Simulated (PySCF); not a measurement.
# C4H5FO2: a tour of settings

Which settings matter for C4H5FO2 (`O=C1COC[C@@H]1F`)?

The runs use PySCF 2.14.0, with density-fitted response routines of our own; the level of theory stands in each step. All values are computed, except where a source is named. Atoms count from 0, in the outputs and in this text.

## (1) Starting geometry

12 atoms, charge 0, multiplicity 1; geometry from: GFN2-xTB.

Bonds of the start (Å): O0–C1 1.19, C1–C2 1.51, C2–O3 1.41, O3–C4 1.41, C4–C5 1.53, C5–F6 1.37, C5–C1 1.54, C2–H7 1.09, C2–H8 1.10, C4–H9 1.09, C4–H10 1.10, C5–H11 1.10.

## (2) Nuclear shieldings: PBE0/pcSseg-1

Job settings and geometry (Å):

```
{"job": {"kind": "nmr", "xc": "PBE0", "basis": "pcSseg-1"}, "charge": 0, "multiplicity": 1}
O      1.092560     2.049745    -0.339282
C      0.623945     0.974806    -0.117342
C      1.317746    -0.370012    -0.172558
O      0.423159    -1.317370     0.363081
C     -0.892723    -0.862176     0.124813
C     -0.834282     0.661013     0.263752
F     -1.723947     1.292497    -0.563056
H      2.243827    -0.389160     0.404498
H      1.553515    -0.591191    -1.225810
H     -1.545836    -1.349347     0.847838
H     -1.220545    -1.111435    -0.895369
H     -1.036221     1.011944     1.283408
```

Method: GIAO PBE0/pcSseg-1 NMR shielding, non-relativistic, gas phase.

Command:

```sh
OMP_NUM_THREADS=1 python probes_run.py task.json out
```

This one command runs all jobs of the session in turn.

The program printed:

```text
coarse grid: 10704 points
cycle   1  E = -404.9669521971  dE =  1.231e+00  |g| = 9.860e-01  |ddm| = 3.138e+00
cycle   2  E = -404.4212264511  dE =  5.457e-01  |g| = 1.978e+00  |ddm| = 2.275e+00
cycle   3  E = -405.1364865235  dE = -7.153e-01  |g| = 2.037e-01  |ddm| = 1.716e+00
cycle   4  E = -405.1424842429  dE = -5.998e-03  |g| = 1.082e-01  |ddm| = 2.214e-01
cycle   5  E = -405.1443832966  dE = -1.899e-03  |g| = 1.723e-02  |ddm| = 7.966e-02
cycle   6  E = -405.1444415640  dE = -5.827e-05  |g| = 5.825e-03  |ddm| = 1.486e-02
cycle   7  E = -405.1444470143  dE = -5.450e-06  |g| = 1.485e-03  |ddm| = 4.344e-03
final grid: 105712 points
cycle   8  E = -405.2146445825  dE = -8.308e-06  |g| = 1.592e-02  |ddm| = 2.383e-02
cycle   9  E = -405.2145297602  dE =  1.148e-04  |g| = 2.983e-02  |ddm| = 2.794e-02
cycle  10  E = -405.2146883025  dE = -1.585e-04  |g| = 2.831e-03  |ddm| = 1.979e-02
cycle  11  E = -405.2146897086  dE = -1.406e-06  |g| = 3.443e-04  |ddm| = 1.934e-03
cycle  12  E = -405.2146897270  dE = -1.848e-08  |g| = 1.352e-04  |ddm| = 3.814e-04
cycle  13  E = -405.2146897311  dE = -4.036e-09  |g| = 2.184e-05  |ddm| = 1.308e-04
cycle  14  E = -405.2146897312  dE = -8.902e-11  |g| = 8.642e-06  |ddm| = 2.258e-05
converged SCF energy = -405.2146897312

GIAO shielding tensors (ppm)
atom      isotropic    diamagn.    paramagn.     s11        s22        s33       span
  0 O     -332.934     396.303    -729.236   -983.500   -417.399    402.097   1385.597
  1 C      -30.312     251.366    -281.678   -105.154    -52.178     66.395    171.549
  2 C      112.786     248.464    -135.678     97.673    100.595    140.090     42.417
  3 O      323.606     394.739     -71.133    258.110    344.057    368.651    110.541
  4 C      113.029     246.216    -133.187     79.362    100.358    159.366     80.004
  5 C       95.564     247.951    -152.388     58.864     92.536    135.290     76.426
  6 F      402.825     469.821     -66.997    374.203    403.737    430.534     56.331
  7 H       27.525      28.081      -0.556     23.795     26.499     32.282      8.487
  8 H       27.570      28.333      -0.762     23.788     26.406     32.517      8.729
  9 H       26.896      28.316      -1.420     23.533     26.029     31.125      7.592
 10 H       27.593      28.982      -1.389     23.588     27.289     31.903      8.315
 11 H       26.615      29.234      -2.619     23.312     27.319     29.213      5.901
```

Run time: 7 s. Hardware: 1 thread of AMD EPYC 9R45, shared host; peak memory 0.7 GiB.

Shifts follow as δ = σ(reference) − σ, with reference shieldings (ppm) from runs at the same level and on the same kind of geometry: 1H TMS 31.72, 13C TMS 186.9, 19F CFCl3 170.9, 17O H2O 336.1. The references are single molecules in the gas phase, so shifts against H2O, NH3, PH3, H3PO4 or CFCl3 are not on the usual liquid scales and can be off by tens of ppm.

| atoms | environment | σ (ppm) | δ (ppm) | δ scaled to CDCl3 |
| --- | --- | --- | --- | --- |
| C1 | ketone carbonyl carbon | -30.3 | 217.2 | 210.1 |
| C5 | sp3 CH bonded to F, α to a carbonyl | 95.6 | 91.4 | 87.3 |
| C2 | sp3 CH2 bonded to O, α to a carbonyl | 112.8 | 74.1 | 70.4 |
| C4 | sp3 CH2 bonded to O | 113.0 | 73.9 | 70.2 |
| H11 | hydrogen on an sp3 CH bonded to F, α to a carbonyl | 26.61 | 5.10 | 4.92 |
| H9 | hydrogen on an sp3 CH2 bonded to O | 26.90 | 4.82 | 4.65 |
| H7 | hydrogen on an sp3 CH2 bonded to O, α to a carbonyl | 27.53 | 4.19 | 4.06 |
| H8 | hydrogen on an sp3 CH2 bonded to O, α to a carbonyl | 27.57 | 4.15 | 4.01 |
| H10 | hydrogen on an sp3 CH2 bonded to O | 27.59 | 4.12 | 3.99 |
| O0 | ketone oxygen | -332.9 | 669.0 | – |
| O3 | ether oxygen | 323.6 | 12.5 | – |
| F6 | fluorine on an sp3 carbon | 402.8 | -231.9 | – |

The scaled column applies a straight-line fit of computed shieldings to shifts measured in CDCl3, and one for carbons that bear F (root-mean-square error 0.16 ppm for H, 1.9 ppm for C).

The run also stored atomic charges by several schemes (e):

| atoms | Mulliken | IAO | Hirshfeld | ESP fit |
| --- | --- | --- | --- | --- |
| O0 | -0.32 | -0.36 | -0.22 | -0.47 |
| C1 | 0.15 | 0.36 | 0.16 | 0.55 |
| C2 | 0.09 | -0.13 | -0.01 | -0.14 |
| O3 | -0.51 | -0.39 | -0.15 | -0.35 |
| C4 | 0.08 | -0.08 | -0.01 | -0.03 |
| C5 | 0.14 | 0.11 | 0.05 | 0.17 |
| F6 | -0.31 | -0.30 | -0.11 | -0.25 |

Mayer bond orders: O0–C1 2.07, C1–C2 0.95, C2–O3 0.93, O3–C4 0.92, C4–C5 1.01, C5–F6 0.90, C5–C1 0.91.

Ring of atoms C1, C2, O3, C4, C5: NICS(0) -0.1, NICS(1) -1.9, NICS(1)zz -3.2 ppm (means of both faces).

## (3) Excited states and response: PBE0/def2-SVPD

Same as in step 2 but for these lines:

```diff
@@ -1,2 +1,2 @@
-{"job": {"kind": "nmr", "xc": "PBE0", "basis": "pcSseg-1"}, "charge": 0, "multiplicity": 1}
+{"job": {"kind": "uv", "xc": "PBE0", "basis": "def2-SVPD", "nstates": 6, "ntriplets": 2}, "charge": 0, "multiplicity": 1}
 O      1.092560     2.049745    -0.339282
```

Level: TDDFT PBE0/def2-SVPD, vertical, gas phase, core orbitals frozen in the response.

The program printed:

```text
coarse grid: 10704 points
cycle   1  E = -404.7451206664  dE =  1.168e+00  |g| = 9.318e-01  |ddm| = 4.686e+00
cycle   2  E = -404.2045401106  dE =  5.406e-01  |g| = 1.923e+00  |ddm| = 3.063e+00
cycle   3  E = -404.9066902210  dE = -7.022e-01  |g| = 1.805e-01  |ddm| = 2.307e+00
cycle   4  E = -404.9111739725  dE = -4.484e-03  |g| = 1.065e-01  |ddm| = 2.707e-01
cycle   5  E = -404.9131886362  dE = -2.015e-03  |g| = 1.440e-02  |ddm| = 1.033e-01
cycle   6  E = -404.9132286860  dE = -4.005e-05  |g| = 5.768e-03  |ddm| = 2.412e-02
cycle   7  E = -404.9132343206  dE = -5.635e-06  |g| = 1.466e-03  |ddm| = 6.121e-03
final grid: 105712 points
cycle   8  E = -404.9825462045  dE = -9.281e-06  |g| = 1.482e-02  |ddm| = 8.951e-02
cycle   9  E = -404.9824398635  dE =  1.063e-04  |g| = 2.803e-02  |ddm| = 3.925e-02
cycle  10  E = -404.9825863855  dE = -1.465e-04  |g| = 2.555e-03  |ddm| = 2.691e-02
cycle  11  E = -404.9825875908  dE = -1.205e-06  |g| = 3.377e-04  |ddm| = 2.481e-03
cycle  12  E = -404.9825876110  dE = -2.021e-08  |g| = 1.261e-04  |ddm| = 5.618e-04
cycle  13  E = -404.9825876146  dE = -3.616e-09  |g| = 2.442e-05  |ddm| = 2.082e-04
cycle  14  E = -404.9825876147  dE = -1.107e-10  |g| = 1.045e-05  |ddm| = 5.550e-05
converged SCF energy = -404.9825876147

Static polarisability (au): isotropic 52.150, principal 43.481 53.981 58.989

Singlet excitations
state   eV       nm        f      main configurations
  1   3.9460    314.2   0.00004   H->L 0.94
  2   5.5127    224.9   0.00761   H-1->L 0.95
  3   7.0385    176.2   0.01191   H->L+1 0.87
  4   7.0816    175.1   0.02413   H-2->L 0.82, H->L+1 0.08
  5   7.4185    167.1   0.02621   H->L+2 0.86
  6   7.7442    160.1   0.00550   H-1->L+1 0.73

Triplet excitations (Tamm-Dancoff, eV): 3.3838 5.2732
```

It took 9.9 s on 1 thread of AMD EPYC 9R45, shared host; peak memory 0.75 GiB.

The orbitals next to the gap, with their largest atomic shares:

| orbital | eV | atoms |
| --- | --- | --- |
| HOMO−3 | -11.14 | O0 26 %, F6 14 %, O3 12 % |
| HOMO−2 | -10.04 | F6 25 %, O3 22 %, C5 14 % |
| HOMO−1 | -8.51 | O3 49 %, C4 9 %, C2 9 % |
| HOMO | -7.66 | O0 41 %, O3 14 %, C5 11 % |
| LUMO | -1.59 | C1 36 %, O0 30 %, C5 9 % |
| LUMO+1 | 0.55 | C2 17 %, C4 16 %, O3 12 % |
| LUMO+2 | 1.12 | O3 14 %, O0 12 %, C5 12 % |

With each of the 6 states as a Gaussian band of 0.4 eV half-width at 1/e, the curve within the window shown has maxima at 225 nm (ε 310), 172 nm (ε 2,100) L/(mol cm). Beyond the last state computed it falls off for lack of states. The curve at chosen wavelengths:

```tsv
nm	ε (L/mol/cm)
154	223
163	1307
171	2122
180	1357
189	296
197	41
206	65
214	190
223	304
232	256
240	144
249	51
258	13
266	3
275	1
284	1
292	1
301	1
310	2
318	2
327	1
335	1
344	1
353	0
361	0
370	0
```

Ground-state properties from the same run:

| property | computed |
| --- | --- |
| dipole moment (D) | 2.33 |
| polarisability (Å³) | 7.73 |
| HOMO–LUMO gap (eV) | 6.07 |
| −ε(HOMO) (eV) | 7.66 |

## (4) NMR shieldings: PBE0/Sadlej pVTZ

Job settings and geometry (Å):

```
{"job": {"kind": "nmr", "xc": "PBE0", "basis": "Sadlej pVTZ", "pop": false, "scf": {"max_cycle": 62}}, "charge": 0, "multiplicity": 1}
O      2.064938     3.874018    -0.641243
C      1.179256     1.842383    -0.221776
C      2.490540    -0.699323    -0.326135
O      0.799771    -2.489829     0.686223
C     -1.687246    -1.629513     0.235897
C     -1.576793     1.249315     0.498491
F     -3.258260     2.442819    -1.064176
H      4.240833    -0.735512     0.764501
H      2.936143    -1.117351    -2.316781
H     -2.921630    -2.550266     1.602414
H     -2.306830    -2.100612    -1.692247
H     -1.958458     1.912574     2.425641
```

Level: GIAO PBE0/Sadlej pVTZ NMR shielding, non-relativistic, gas phase.

The program printed:

```text
final grid: 105712 points
cycle   1  E = -400.7840950509  dE =  1.364e+00  |g| = 2.414e+00  |ddm| = 2.581e+00
cycle   2  E = -352.4165928826  dE =  4.837e+01  |g| = 6.644e+00  |ddm| = 8.412e+00
cycle   3  E = -390.4145609594  dE = -3.800e+01  |g| = 4.987e+00  |ddm| = 6.548e+00
cycle   4  E = -386.5838148911  dE =  3.831e+00  |g| = 4.441e+00  |ddm| = 5.715e+00
cycle   5  E = -402.9052091085  dE = -1.632e+01  |g| = 1.186e+00  |ddm| = 4.094e+00
cycle   6  E = -384.5463218849  dE =  1.836e+01  |g| = 5.605e+00  |ddm| = 4.845e+00
cycle   7  E = -398.5876436596  dE = -1.404e+01  |g| = 3.366e+00  |ddm| = 4.251e+00
cycle   8  E = -401.8857320543  dE = -3.298e+00  |g| = 2.433e+00  |ddm| = 2.788e+00
cycle   9  E = -400.0542051932  dE =  1.832e+00  |g| = 2.736e+00  |ddm| = 2.557e+00
cycle  10  E = -400.8266739076  dE = -7.725e-01  |g| = 2.704e+00  |ddm| = 1.950e+00
cycle  11  E = -402.2987641818  dE = -1.472e+00  |g| = 1.774e+00  |ddm| = 1.284e+00
cycle  12  E = -402.2373290807  dE =  6.144e-02  |g| = 1.836e+00  |ddm| = 1.800e+00
cycle  13  E = -388.1026849419  dE =  1.413e+01  |g| = 3.633e+00  |ddm| = 3.842e+00
cycle  14  E = -397.9865182342  dE = -9.884e+00  |g| = 3.229e+00  |ddm| = 4.235e+00
cycle  15  E = -403.0143552801  dE = -5.028e+00  |g| = 1.015e+00  |ddm| = 2.647e+00
cycle  16  E = -403.2539470031  dE = -2.396e-01  |g| = 6.696e-01  |ddm| = 1.410e+00
cycle  17  E = -403.3341782724  dE = -8.023e-02  |g| = 5.081e-01  |ddm| = 6.790e-01
cycle  18  E = -403.3752641465  dE = -4.109e-02  |g| = 2.644e-01  |ddm| = 4.743e-01
cycle  19  E = -403.3752977113  dE = -3.356e-05  |g| = 3.140e-01  |ddm| = 3.708e-01
cycle  20  E = -403.3412492856  dE =  3.405e-02  |g| = 4.834e-01  |ddm| = 4.161e-01
cycle  21  E = -403.3842494627  dE = -4.300e-02  |g| = 2.195e-01  |ddm| = 3.372e-01
cycle  22  E = -403.3976424764  dE = -1.339e-02  |g| = 1.081e-01  |ddm| = 2.574e-01
cycle  23  E = -403.3984527818  dE = -8.103e-04  |g| = 8.607e-02  |ddm| = 1.512e-01
cycle  24  E = -403.4012505474  dE = -2.798e-03  |g| = 2.925e-02  |ddm| = 1.118e-01
cycle  25  E = -403.4015367663  dE = -2.862e-04  |g| = 8.115e-03  |ddm| = 2.979e-02
cycle  26  E = -403.4016087277  dE = -7.196e-05  |g| = 1.162e-02  |ddm| = 3.434e-02
cycle  27  E = -403.4016438460  dE = -3.512e-05  |g| = 8.210e-03  |ddm| = 1.451e-02
cycle  28  E = -403.4017562939  dE = -1.124e-04  |g| = 7.422e-03  |ddm| = 5.096e-02
cycle  29  E = -403.4018158431  dE = -5.955e-05  |g| = 4.034e-03  |ddm| = 2.635e-02
cycle  30  E = -403.4018534816  dE = -3.764e-05  |g| = 4.291e-03  |ddm| = 2.350e-02
cycle  31  E = -403.4019005402  dE = -4.706e-05  |g| = 2.811e-03  |ddm| = 2.871e-02
cycle  32  E = -403.4019057918  dE = -5.252e-06  |g| = 3.752e-03  |ddm| = 6.496e-03
cycle  33  E = -403.4019602537  dE = -5.446e-05  |g| = 3.024e-03  |ddm| = 3.980e-02
cycle  34  E = -403.4020046257  dE = -4.437e-05  |g| = 3.618e-03  |ddm| = 3.738e-02
cycle  35  E = -403.4021047948  dE = -1.002e-04  |g| = 4.528e-03  |ddm| = 1.367e-01
cycle  36  E = -403.4020921096  dE =  1.269e-05  |g| = 2.466e-03  |ddm| = 3.767e-02
cycle  37  E = -403.4021261795  dE = -3.407e-05  |g| = 2.663e-03  |ddm| = 7.179e-02
cycle  38  E = -403.4021281468  dE = -1.967e-06  |g| = 1.117e-03  |ddm| = 3.525e-03
cycle  39  E = -403.4021351816  dE = -7.035e-06  |g| = 1.077e-03  |ddm| = 4.742e-02
cycle  40  E = -403.4021357290  dE = -5.474e-07  |g| = 1.018e-03  |ddm| = 2.453e-03
cycle  41  E = -403.4021361127  dE = -3.837e-07  |g| = 5.046e-04  |ddm| = 6.061e-03
cycle  42  E = -403.4021363352  dE = -2.224e-07  |g| = 4.270e-04  |ddm| = 1.190e-02
cycle  43  E = -403.4021365755  dE = -2.403e-07  |g| = 2.385e-04  |ddm| = 4.027e-03
cycle  44  E = -403.4021367649  dE = -1.894e-07  |g| = 1.953e-04  |ddm| = 3.167e-03
cycle  45  E = -403.4021368140  dE = -4.909e-08  |g| = 2.689e-04  |ddm| = 1.287e-03
cycle  46  E = -403.4021368733  dE = -5.925e-08  |g| = 4.541e-04  |ddm| = 1.731e-03
cycle  47  E = -403.4021369056  dE = -3.229e-08  |g| = 1.915e-04  |ddm| = 9.418e-04
cycle  48  E = -403.4021369065  dE = -9.768e-10  |g| = 2.633e-04  |ddm| = 5.840e-04
cycle  49  E = -403.4021369589  dE = -5.231e-08  |g| = 8.876e-05  |ddm| = 1.450e-03
cycle  50  E = -403.4021369868  dE = -2.799e-08  |g| = 5.666e-05  |ddm| = 9.440e-04
cycle  51  E = -403.4021369949  dE = -8.030e-09  |g| = 1.302e-04  |ddm| = 4.818e-04
cycle  52  E = -403.4021370035  dE = -8.646e-09  |g| = 6.707e-05  |ddm| = 4.489e-04
cycle  53  E = -403.4021370083  dE = -4.796e-09  |g| = 6.408e-05  |ddm| = 2.486e-04
cycle  54  E = -403.4021370239  dE = -1.554e-08  |g| = 3.724e-05  |ddm| = 9.702e-04
cycle  55  E = -403.4021370297  dE = -5.843e-09  |g| = 3.216e-05  |ddm| = 4.918e-04
cycle  56  E = -403.4021370314  dE = -1.680e-09  |g| = 7.355e-05  |ddm| = 4.108e-04
cycle  57  E = -403.4021370318  dE = -3.882e-10  |g| = 6.745e-05  |ddm| = 1.319e-04
cycle  58  E = -403.4021370341  dE = -2.305e-09  |g| = 3.867e-05  |ddm| = 1.824e-04
cycle  59  E = -403.4021370337  dE =  4.001e-10  |g| = 2.879e-05  |ddm| = 1.937e-04
converged SCF energy = -403.4021370337

GIAO shielding tensors (ppm)
atom      isotropic    diamagn.    paramagn.     s11        s22        s33       span
  0 O    14874.486     393.878   14480.608 -13155.436   3055.285  54723.608  67879.044
  1 C     2955.818     256.203    2699.615  -4232.150  -1129.981  14229.586  18461.736
  2 C      682.720     254.620     428.100   -930.258   -457.193   3435.610   4365.869
  3 O    11464.271     393.489   11070.782   -425.851  10372.005  24446.660  24872.511
  4 C      243.057     254.643     -11.586  -1195.049   -453.565   2377.785   3572.833
  5 C     -652.557     256.034    -908.592  -2456.821  -1094.296   1593.445   4050.265
  6 F    -2271.028     471.573   -2742.601  -8806.373  -3244.172   5237.460  14043.832
  7 H       22.514      16.130       6.385      6.632     22.543     38.367     31.735
  8 H       22.779      16.743       6.036      9.032     21.975     37.331     28.299
  9 H       19.390      16.234       3.156      6.675     22.479     29.015     22.340
 10 H       24.175      16.991       7.184     16.729     18.931     36.865     20.137
 11 H       13.360      16.616      -3.256     -0.035     16.146     23.969     24.003
```

Wall time 36 s (1 thread of AMD EPYC 9R45, shared host); peak memory 0.79 GiB.

A normal end doesn't make this result sound: all coordinates were scaled by 1.89, as when Å and bohr are mixed up. Its HOMO lies at -8.33 eV, against -7.52 eV in step 2 (PBE0/pcSseg-1), a different level, so the two don't compare directly.

(Continued in part 2 of 2.)
